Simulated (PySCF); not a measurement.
**CH₉OPSi₂: a tour of settings**

Which settings matter for CH₉OPSi₂ (`CO[Si@@H]([SiH3])P`), and how do bad ones show?

Programs: PySCF 2.14.0, with density-fitted response routines of our own. Each step states its level of theory. These are calculated values for one molecule, in the gas phase or a continuum, unless marked as measured. Atoms count from 0, in the outputs and in this text.

## 1. The starting structure

14 atoms, charge 0, multiplicity 1; geometry from: GFN2-xTB.

Bonds of the start (Å): C0–O1 1.40, O1–Si2 1.63, Si2–Si3 2.31, Si2–P4 2.26, C0–H5 1.09, C0–H6 1.09, C0–H7 1.09, Si2–H8 1.48, Si3–H9 1.46, Si3–H10 1.47, Si3–H11 1.47, P4–H12 1.38, P4–H13 1.38.

## 2. NMR shieldings: r2SCAN/6-31G

The job: settings as JSON, then the geometry in Å.

```
{"job": {"kind": "nmr", "xc": "r2SCAN", "basis": "6-31G", "pop": true, "gauge": [10, 10, 10], "scf": {"max_cycle": 66}}, "charge": 0, "multiplicity": 1}
C      2.334759     0.361971    -0.224532
O      1.033526     0.158263    -0.685212
Si    -0.358013     0.548395     0.067553
Si    -1.869520    -0.600763    -1.248695
P     -0.132990     0.007142     2.251335
H      3.000064    -0.308721    -0.769480
H      2.640809     1.395963    -0.398360
H      2.403397     0.149708     0.846589
H     -0.500216     2.019867     0.139779
H     -1.757884    -0.291698    -2.674426
H     -1.780619    -2.060338    -1.118644
H     -3.230025    -0.236349    -0.839932
H     -1.462911     0.209016     2.558837
H     -0.321054    -1.352929     2.073023
```

Method: common gauge origin r2SCAN/6-31G NMR shielding, non-relativistic, gas phase.

Launch:

```console
$ OMP_NUM_THREADS=1 python probes_run.py task.json out
```

One launch serves the whole session: the jobs run in the order shown.

Log:

```text
final grid: 106544 points
cycle   1  E = -1038.6463322271  dE =  3.529e-01  |g| = 6.902e-01  |ddm| = 3.368e+00
cycle   2  E = -1038.1872741414  dE =  4.591e-01  |g| = 1.611e+00  |ddm| = 3.529e+00
cycle   3  E = -1038.7432011282  dE = -5.559e-01  |g| = 1.102e-01  |ddm| = 2.963e+00
cycle   4  E = -1038.7457699523  dE = -2.569e-03  |g| = 7.523e-02  |ddm| = 3.753e-01
cycle   5  E = -1038.7480734124  dE = -2.303e-03  |g| = 7.628e-03  |ddm| = 1.598e-01
cycle   6  E = -1038.7480967370  dE = -2.332e-05  |g| = 1.856e-03  |ddm| = 2.124e-02
cycle   7  E = -1038.7480981832  dE = -1.446e-06  |g| = 2.825e-04  |ddm| = 4.520e-03
cycle   8  E = -1038.7480982052  dE = -2.206e-08  |g| = 1.266e-04  |ddm| = 6.260e-04
cycle   9  E = -1038.7480982103  dE = -5.048e-09  |g| = 1.722e-05  |ddm| = 1.944e-04
cycle  10  E = -1038.7480982104  dE = -9.277e-11  |g| = 4.075e-06  |ddm| = 3.676e-05
converged SCF energy = -1038.7480982104

GIAO shielding tensors (ppm)
atom      isotropic    diamagn.    paramagn.     s11        s22        s33       span
  0 C      740.949    1013.373    -272.424     -0.638    959.341   1264.144   1264.782
  1 O      353.038     393.403     -40.365   -144.642    221.428    982.327   1126.969
  2 Si     566.092    1138.030    -571.938    379.411    578.365    740.502    361.091
  3 Si     261.624     276.390     -14.766     80.412    153.289    551.173    470.761
  4 P     1975.991    1452.172     523.820    593.667   2579.552   2754.756   2161.088
  5 H       25.707     -51.521      77.227   -748.496      1.173    824.443   1572.939
  6 H      765.180    1061.181    -296.001   -139.880   1109.493   1325.927   1465.807
  7 H      798.463    1089.460    -290.998    -53.370   1107.409   1341.348   1394.718
  8 H      709.981     851.969    -141.989   -421.516   1017.098   1534.359   1955.875
  9 H     -691.555    -846.309     154.754  -1491.479  -1070.039    486.854   1978.334
 10 H     -789.326    -963.024     173.698  -1560.765  -1214.837    407.624   1968.388
 11 H     -537.860    -657.933     120.073  -1372.724   -830.979    590.122   1962.845
 12 H     -187.320    -211.013      23.693  -1094.063   -357.795    889.899   1983.962
 13 H     -598.820    -697.192      98.372  -1398.698   -972.346    574.584   1973.282
```

It took 33 s on 1 thread, shared host.

The run ended normally, but its values are not to be used for the molecule: a common gauge origin replaces GIAOs, so the shieldings depend on where the origin lies.

## 3. Spin-spin couplings: PBE0/6-311G**

Same as in step 2 but for these lines:

```diff
@@ -1,2 +1,2 @@
-{"job": {"kind": "nmr", "xc": "r2SCAN", "basis": "6-31G", "pop": true, "gauge": [10, 10, 10], "scf": {"max_cycle": 66}}, "charge": 0, "multiplicity": 1}
+{"job": {"kind": "j", "xc": "PBE0", "basis": "6-311G**", "scf": {"guess": "atom"}}, "charge": 0, "multiplicity": 1}
 C      2.334759     0.361971    -0.224532
```

Method: PBE0/6-311G** indirect spin-spin coupling, non-relativistic, gas phase.

Log:

```text
final grid: 106544 points
cycle   1  E = -1038.4754235479  dE =  8.740e-01  |g| = 8.783e-01  |ddm| = 2.947e+00
cycle   2  E = -1038.2193452796  dE =  2.561e-01  |g| = 1.430e+00  |ddm| = 2.763e+00
cycle   3  E = -1038.6297290820  dE = -4.104e-01  |g| = 1.838e-01  |ddm| = 2.155e+00
cycle   4  E = -1038.6362372018  dE = -6.508e-03  |g| = 5.380e-02  |ddm| = 1.710e-01
cycle   5  E = -1038.6368335662  dE = -5.964e-04  |g| = 1.268e-02  |ddm| = 4.686e-02
cycle   6  E = -1038.6368718495  dE = -3.828e-05  |g| = 2.999e-03  |ddm| = 1.355e-02
cycle   7  E = -1038.6368736532  dE = -1.804e-06  |g| = 4.547e-04  |ddm| = 3.035e-03
cycle   8  E = -1038.6368737105  dE = -5.729e-08  |g| = 1.992e-04  |ddm| = 8.050e-04
cycle   9  E = -1038.6368737221  dE = -1.163e-08  |g| = 3.037e-05  |ddm| = 2.751e-04
cycle  10  E = -1038.6368737224  dE = -2.167e-10  |g| = 9.725e-06  |ddm| = 4.180e-05
converged SCF energy = -1038.6368737224

Indirect spin-spin couplings (Hz)
  i      j    bonds     total        FC       PSO       DSO        SD
  0 C    1 O    1     17.287    18.595    -1.173    -0.135         -
  0 C    2 Si   2      4.721     4.298     0.436     0.047    -0.059
  0 C    3 Si   3     -3.568    -3.551    -0.047     0.052    -0.022
  0 C    4 P    3     13.191    13.228    -0.090     0.008     0.044
  0 C    5 H    1    134.198   133.114     0.290     0.793         -
  0 C    6 H    1    127.572   126.409     0.342     0.821         -
  0 C    7 H    1    123.654   122.426     0.347     0.882         -
  0 C    8 H    3     -0.268    -0.212     0.084    -0.139         -
  0 C    9 H    4     -0.378    -0.317     0.134    -0.195         -
  0 C   10 H    4     -0.171    -0.111     0.120    -0.180         -
  0 C   11 H    4      1.297     1.442     0.172    -0.318         -
  0 C   12 H    4      1.441     1.632     0.170    -0.362         -
  0 C   13 H    4     -0.258    -0.225     0.041    -0.074         -
  1 O    2 Si   1    -37.551   -31.140    -6.640     0.070     0.160
  1 O    3 Si   2     13.909    13.885    -0.013     0.008     0.029
  1 O    4 P    2     -2.453    -1.581     0.472     0.016    -1.360
  1 O    5 H    2     -8.795    -8.079    -0.766     0.049         -
  1 O    6 H    2     -3.081    -2.377    -0.780     0.076         -
  1 O    7 H    2     -1.422    -0.667    -0.820     0.065         -
  1 O    8 H    2     -3.702    -3.795    -0.037     0.130         -
  1 O    9 H    3      0.923     0.964     0.007    -0.048         -
  1 O   10 H    3      0.997     1.002     0.001    -0.006         -
  1 O   11 H    3    -10.284   -10.418    -0.059     0.194         -
  1 O   12 H    3     -2.240    -2.481     0.006     0.234         -
  1 O   13 H    3      0.384     0.393    -0.014     0.005         -
  2 Si   3 Si   1     95.004    93.524    -1.174     0.051     2.603
  2 Si   4 P    1     50.071    50.044     8.556    -0.101    -8.429
  2 Si   5 H    3    -12.414   -12.316    -0.336     0.362    -0.123
  2 Si   6 H    3     -0.086    -0.167    -0.010     0.130    -0.038
  2 Si   7 H    3     -4.953    -5.027     0.079    -0.015     0.010
  2 Si   8 H    1   -174.496  -175.034     0.987    -0.443    -0.006
  2 Si   9 H    2     -2.284    -2.328     0.010     0.106    -0.072
  2 Si  10 H    2     -4.123    -4.176     0.032     0.099    -0.078
  2 Si  11 H    2    -12.297   -12.285     0.043     0.049    -0.104
  2 Si  12 H    2      2.698     2.664     0.201    -0.055    -0.111
  2 Si  13 H    2      7.107     6.902     0.321    -0.046    -0.070
  3 Si   4 P    2     11.483    10.225     0.976     0.033     0.248
  3 Si   5 H    4      0.370     0.315    -0.100     0.134     0.021
  3 Si   6 H    4      0.435     0.390    -0.130     0.189    -0.014
  3 Si   7 H    4      0.564     0.513    -0.111     0.179    -0.017
  3 Si   8 H    2    -19.250   -19.365     0.007     0.163    -0.055
  3 Si   9 H    1   -173.704  -173.901     0.377    -0.185     0.005
  3 Si  10 H    1   -173.584  -173.747     0.327    -0.190     0.026
  3 Si  11 H    1   -150.073  -150.140     0.213    -0.188     0.042
  3 Si  12 H    3     -0.247    -0.301     0.039    -0.023     0.037
  3 Si  13 H    3     -3.760    -3.765     0.045    -0.071     0.031
  4 P    5 H    4      0.532     0.685     0.272    -0.319    -0.106
  4 P    6 H    4     -1.014    -0.851     0.069    -0.200    -0.031
  4 P    7 H    4     -2.698    -2.785    -0.267     0.533    -0.179
  4 P    8 H    2     38.541    39.155    -0.518    -0.110     0.014
  4 P    9 H    3     -5.601    -5.294     0.101    -0.474     0.066
  4 P   10 H    3      0.509     0.740     0.032    -0.083    -0.180
  4 P   11 H    3      0.534     0.771     0.070    -0.133    -0.174
  4 P   12 H    1    156.013   148.249     7.789     0.444    -0.469
  4 P   13 H    1    146.827   139.341     7.587     0.471    -0.571
  5 H    6 H    2    -10.383   -10.236     2.366    -2.513         -
  5 H    7 H    2    -10.774   -10.709     2.275    -2.339         -
  5 H    8 H    4     -0.300     0.091     1.190    -1.581         -
  5 H   11 H    5     -0.581    -0.133     0.631    -1.079         -
  5 H   12 H    5     -0.718    -0.140     0.872    -1.450         -
  6 H    7 H    2    -10.012   -10.010     2.205    -2.207         -
  6 H    8 H    4      0.812     0.625    -0.314     0.502         -
  6 H   10 H    5     -0.185     0.127     0.682    -0.995         -
  6 H   11 H    5     -0.381     0.048     0.571    -1.000         -
  6 H   12 H    5     -0.761    -0.198     0.684    -1.246         -
  6 H   13 H    5     -0.359     0.008     0.784    -1.151         -
  7 H    9 H    5     -0.178     0.152     0.659    -0.989         -
  7 H   11 H    5     -0.628    -0.150     0.543    -1.021         -
  7 H   12 H    5     -0.991    -0.123     0.553    -1.421         -
  8 H    9 H    3     -1.452    -1.140     0.272    -0.584         -
  8 H   10 H    3      7.899     8.919     0.833    -1.853         -
  8 H   11 H    3     -1.824    -1.675     0.129    -0.278         -
  8 H   12 H    3     -1.023    -1.033    -0.020     0.030         -
  8 H   13 H    3      7.580     8.741     0.922    -2.084         -
  9 H   10 H    2     -3.846    -2.891     0.872    -1.827         -
  9 H   11 H    2     -6.040    -5.082     0.888    -1.846         -
  9 H   12 H    4     -0.154     0.384     0.452    -0.990         -
 10 H   11 H    2     -6.470    -5.562     0.847    -1.755         -
 10 H   13 H    4      0.366    -0.155    -0.533     1.054         -
 11 H   12 H    4      0.439     0.086    -0.357     0.710         -
 12 H   13 H    2    -12.479   -12.501     0.753    -0.732         -
```

It took 84 s on 1 thread, shared host.

The basis is not made for couplings: without tight functions at the nuclei these values are rough.

Couplings over one to four bonds, nine at most of each reach, with means over like pairs (isotopes 13C, 1H, 17O, 31P, 29Si):

```tsv
pair	bonds	J (Hz)	Fermi contact (Hz)	dihedral (°)
Si2–H8	1	-174.5	-175.0	–
Si3–H9	1	-165.8	-165.9	–
P4–H12	1	151.4	143.8	–
C0–H5	1	128.5	127.3	–
Si2–Si3	1	95.0	93.5	–
Si2–P4	1	50.1	50.0	–
O1–Si2	1	-37.6	-31.1	–
C0–O1	1	17.3	18.6	–
P4–H8	2	38.5	39.2	–
Si3–H8	2	-19.2	-19.4	–
O1–Si3	2	13.9	13.9	–
H12–H13	2	-12.5	-12.5	–
Si3–P4	2	11.5	10.2	–
H5–H6	2	-10.4	-10.3	–
Si2–H9	2	-6.2	-6.3	–
H9–H10	2	-5.5	-4.5	–
Si2–H12	2	4.9	4.8	–
C0–P4	3	13.2	13.2	-42
Si2–H5	3	-5.8	-5.8	–
C0–Si3	3	-3.6	-3.6	-168
H8–H12	3	3.3	3.9	–
O1–H9	3	-2.8	-2.8	–
Si3–H12	3	-2.0	-2.0	–
H8–H9	3	1.5	2.0	–
P4–H9	3	-1.5	-1.3	–
P4–H5	4	-1.1	-1.0	–
```

The spin-dipole term was solved for some atoms only; pairs without it lack that part.

The response was solved for the nuclei of C, H, P, Si alone, so couplings that need other nuclei can be missing.

Quadrupole couplings from the field gradients of the same density:

```tsv
atom	isotope	eQq/h (MHz)	η
O1	17O	-10.3	0.37
```

## 4. Chemical shifts: B97-D/def2-SVP

Same as in step 3 but for these lines:

```diff
@@ -1,2 +1,2 @@
-{"job": {"kind": "j", "xc": "PBE0", "basis": "6-311G**", "scf": {"guess": "atom"}}, "charge": 0, "multiplicity": 1}
+{"job": {"kind": "nmr", "xc": "B97-D", "basis": "def2-SVP", "pop": false, "scf": {"conv": 1e-11}}, "charge": 0, "multiplicity": 1}
 C      2.334759     0.361971    -0.224532
```

Level: GIAO B97-D/def2-SVP NMR shielding, non-relativistic, gas phase.

Log:

```text
final grid: 106544 points
cycle   1  E = -1038.5049437251  dE =  2.245e-01  |g| = 7.475e-01  |ddm| = 3.536e+00
cycle   2  E = -1037.9042172821  dE =  6.007e-01  |g| = 1.834e+00  |ddm| = 2.904e+00
cycle   3  E = -1038.6143003431  dE = -7.101e-01  |g| = 1.305e-01  |ddm| = 2.423e+00
cycle   4  E = -1038.6181473626  dE = -3.847e-03  |g| = 7.609e-02  |ddm| = 3.739e-01
cycle   5  E = -1038.6201423049  dE = -1.995e-03  |g| = 2.128e-02  |ddm| = 1.656e-01
cycle   6  E = -1038.6203105130  dE = -1.682e-04  |g| = 4.145e-03  |ddm| = 4.001e-02
cycle   7  E = -1038.6203163146  dE = -5.802e-06  |g| = 1.062e-03  |ddm| = 7.237e-03
cycle   8  E = -1038.6203167435  dE = -4.289e-07  |g| = 2.413e-04  |ddm| = 1.989e-03
cycle   9  E = -1038.6203167629  dE = -1.932e-08  |g| = 4.846e-05  |ddm| = 4.254e-04
cycle  10  E = -1038.6203167636  dE = -7.497e-10  |g| = 1.668e-05  |ddm| = 8.882e-05
cycle  11  E = -1038.6203167637  dE = -9.936e-11  |g| = 4.803e-06  |ddm| = 2.523e-05
cycle  12  E = -1038.6203167637  dE =  9.095e-13  |g| = 1.087e-06  |ddm| = 7.350e-06
converged SCF energy = -1038.6203167637

GIAO shielding tensors (ppm)
atom      isotropic    diamagn.    paramagn.     s11        s22        s33       span
  0 C      140.070     242.349    -102.279    113.839    119.792    186.579     72.740
  1 O      329.048     395.165     -66.117    273.775    342.852    370.516     96.741
  2 Si     407.643     883.266    -475.623    329.166    400.354    493.410    164.244
  3 Si     506.543     880.801    -374.258    482.340    507.998    529.290     46.951
  4 P      635.843     967.153    -331.310    558.144    643.211    706.172    148.028
  5 H       28.289      28.913      -0.624     24.213     26.118     34.535     10.322
  6 H       28.513      28.626      -0.113     24.736     25.907     34.897     10.161
  7 H       28.149      30.569      -2.420     22.908     28.300     33.238     10.330
  8 H       25.840      31.070      -5.230     23.026     24.395     30.099      7.073
  9 H       28.333      29.866      -1.533     25.015     26.240     33.745      8.730
 10 H       28.542      30.577      -2.035     25.701     26.959     32.966      7.265
 11 H       28.757      29.841      -1.084     25.777     26.646     33.846      8.068
 12 H       31.488      31.356       0.132     27.589     27.964     38.911     11.322
 13 H       31.016      32.442      -1.426     26.571     28.251     38.225     11.653
```

Wall time 47 s (1 thread, shared host).

Shifts follow as δ = σ(reference) − σ, with reference shieldings (ppm) from runs at the same level and on the same kind of geometry: ¹H TMS 31.91, ¹³C TMS 191.0, ²⁹Si TMS 404.2, ¹⁷O H2O 338.8, ³¹P PH3 640.2. The references are single molecules in the gas phase, so shifts against H2O, NH3 or PH3 are not on the usual liquid scales. Atoms listed in one row are averaged.

```tsv
atoms	environment	σ (ppm)	δ (ppm)
C0	methyl carbon bonded to O	140.1	50.9
H8	hydrogen on a silicon bonded to O, P, Si	25.84	6.07
H5, H6, H7	hydrogen on a methyl carbon bonded to O	28.32	3.60
H9, H10, H11	hydrogen on a silicon bonded to Si	28.54	3.37
H12, H13	hydrogen on a phosphorus bonded to Si	31.25	0.66
O1	oxygen bonded to C, Si	329.0	9.8
Si2	silicon bonded to O, P, Si, H	407.6	-3.4
Si3	silicon bonded to Si, 3 H	506.5	-102.3
P4	phosphorus bonded to Si, 2 H	635.8	4.4
```

## 5. NMR shieldings: WP04/3-21G in chloroform

Same as in step 4 but for these lines:

```diff
@@ -1,2 +1,2 @@
-{"job": {"kind": "nmr", "xc": "B97-D", "basis": "def2-SVP", "pop": false, "scf": {"conv": 1e-11}}, "charge": 0, "multiplicity": 1}
+{"job": {"kind": "nmr", "xc": "WP04", "basis": "3-21G", "solvent": "chloroform", "pop": false}, "charge": 0, "multiplicity": 1}
 C      2.334759     0.361971    -0.224532
```

Method: GIAO WP04/3-21G NMR shielding, non-relativistic, IEF-PCM chloroform.

Log:

```text
coarse grid: 12624 points
cycle   1  E = -1046.1038640125  dE = -3.207e-01  |g| = 8.737e-01  |ddm| = 3.350e+00
cycle   2  E = -1045.6727599986  dE =  4.311e-01  |g| = 1.678e+00  |ddm| = 3.480e+00
cycle   3  E = -1046.2391521132  dE = -5.664e-01  |g| = 1.343e-01  |ddm| = 2.818e+00
cycle   4  E = -1046.2428004891  dE = -3.648e-03  |g| = 6.719e-02  |ddm| = 2.957e-01
cycle   5  E = -1046.2443988564  dE = -1.598e-03  |g| = 6.471e-03  |ddm| = 1.115e-01
cycle   6  E = -1046.2444121121  dE = -1.326e-05  |g| = 1.935e-03  |ddm| = 1.239e-02
cycle   7  E = -1046.2444131539  dE = -1.042e-06  |g| = 3.963e-04  |ddm| = 2.444e-03
final grid: 106544 points
cycle   8  E = -1046.3298116512  dE = -1.365e-05  |g| = 4.425e-03  |ddm| = 1.969e-02
cycle   9  E = -1046.3298099995  dE =  1.652e-06  |g| = 5.677e-03  |ddm| = 9.994e-03
cycle  10  E = -1046.3298165481  dE = -6.549e-06  |g| = 9.482e-04  |ddm| = 5.563e-03
cycle  11  E = -1046.3298167465  dE = -1.983e-07  |g| = 1.355e-04  |ddm| = 1.356e-03
cycle  12  E = -1046.3298167509  dE = -4.409e-09  |g| = 3.523e-05  |ddm| = 2.177e-04
cycle  13  E = -1046.3298167513  dE = -3.943e-10  |g| = 3.439e-06  |ddm| = 4.832e-05
converged SCF energy = -1046.3298167513

GIAO shielding tensors (ppm)
atom      isotropic    diamagn.    paramagn.     s11        s22        s33       span
  0 C      150.465     243.530     -93.065    126.652    130.153    194.588     67.936
  1 O      355.024     400.957     -45.933    285.516    375.488    404.067    118.551
  2 Si     439.424     874.029    -434.605    367.760    436.264    514.249    146.489
  3 Si     524.069     875.465    -351.396    502.610    525.250    544.347     41.738
  4 P      646.828     962.902    -316.074    579.908    649.073    711.503    131.595
  5 H       29.287      28.845       0.443     24.730     27.025     36.107     11.377
  6 H       29.643      28.712       0.931     25.290     27.225     36.412     11.123
  7 H       29.737      29.186       0.552     24.120     30.035     35.056     10.935
  8 H       28.153      30.753      -2.600     24.645     26.200     33.615      8.970
  9 H       30.424      30.518      -0.094     26.936     28.025     36.311      9.375
 10 H       30.462      30.902      -0.440     27.278     28.566     35.541      8.263
 11 H       30.688      30.382       0.306     27.199     28.379     36.484      9.285
 12 H       33.119      33.285      -0.166     28.841     29.774     40.742     11.901
 13 H       32.520      33.468      -0.948     27.603     29.911     40.045     12.442
```

It took 17 s on 1 thread, shared host.

Key values: σ C0 150.5, O1 355.0, Si2 439.4, Si3 524.1, H8 28.15, H5 29.56 ppm (means over like atoms).

## 6. NMR shieldings: wB97X/cc-pCVDZ

Same as in step 5 but for these lines:

```diff
@@ -1,2 +1,2 @@
-{"job": {"kind": "nmr", "xc": "WP04", "basis": "3-21G", "solvent": "chloroform", "pop": false}, "charge": 0, "multiplicity": 1}
+{"job": {"kind": "nmr", "xc": "wB97X", "basis": "cc-pCVDZ", "pop": true, "scf": {"level_shift": 2.0, "max_cycle": 71}}, "charge": 0, "multiplicity": 1}
 C      2.334759     0.361971    -0.224532
```

Level: wB97X/cc-pCVDZ.

Log:

```text
KeyError: 'Element h (Z=1) not found in basis cc-pCVDZ version 0'
```

Wall time 0.1 s (1 thread, shared host).

Why it failed: The basis cc-pCVDZ has no functions for an element of the molecule, so the input was refused before any integral. Cure: choose a basis that covers all elements.

## 7. Comparing the runs: NMR shifts

Isotropic shieldings (ppm) of some atoms, chosen among heavy atoms and hydrogens apart, means over like atoms, with basis size and wall time:

```tsv
run	C0	H8	H9	O1	Si2	Si3	P4	functions	time
B97-D/def2-SVP	140.1	25.84	28.54	329.0	407.6	506.5	635.8	127	47 s
WP04/3-21G in chloroform	150.5	28.15	30.52	355.0	439.4	524.1	646.8	75	17 s
```

## 8. What came out

| quantity | value |
| --- | --- |
| largest coupling (PBE0/6-311G**) | ¹J(Si,H) Si2–H8, -174.5 Hz |
| ¹³C shifts against TMS (B97-D/def2-SVP) | 50.9 ppm |
| ¹H shifts against TMS (B97-D/def2-SVP) | 6.07, 3.60, 3.37, 0.66 ppm |
| ¹⁷O shifts against H2O (B97-D/def2-SVP) | 9.8 ppm |
| ²⁹Si shifts against TMS (B97-D/def2-SVP) | -3.4, -102.3 ppm |
| ³¹P shifts against PH3 (B97-D/def2-SVP) | 4.4 ppm |
| range of the shielding of Si2 | 407.6 to 439.4 ppm |
| property runs in this session | 5, of which 1 failed and 1 gave unsound results |

**Reading.** Of the pairs computed, Si2–H8 couples most strongly (-174.5 Hz; Fermi contact -175.0 Hz). Couplings across rotatable bonds belong to this one conformer; where others are populated, the observed values are averages. At B97-D/def2-SVP: The largest span, 164 ppm, is at Si2, where the paramagnetic term is -476 ppm. In ppm, Si2 moves most: its shielding spreads over 31.8 ppm, from 407.6 (B97-D/def2-SVP) to 439.4 (WP04/3-21G in chloroform). Couplings from bases without tight functions are rough.
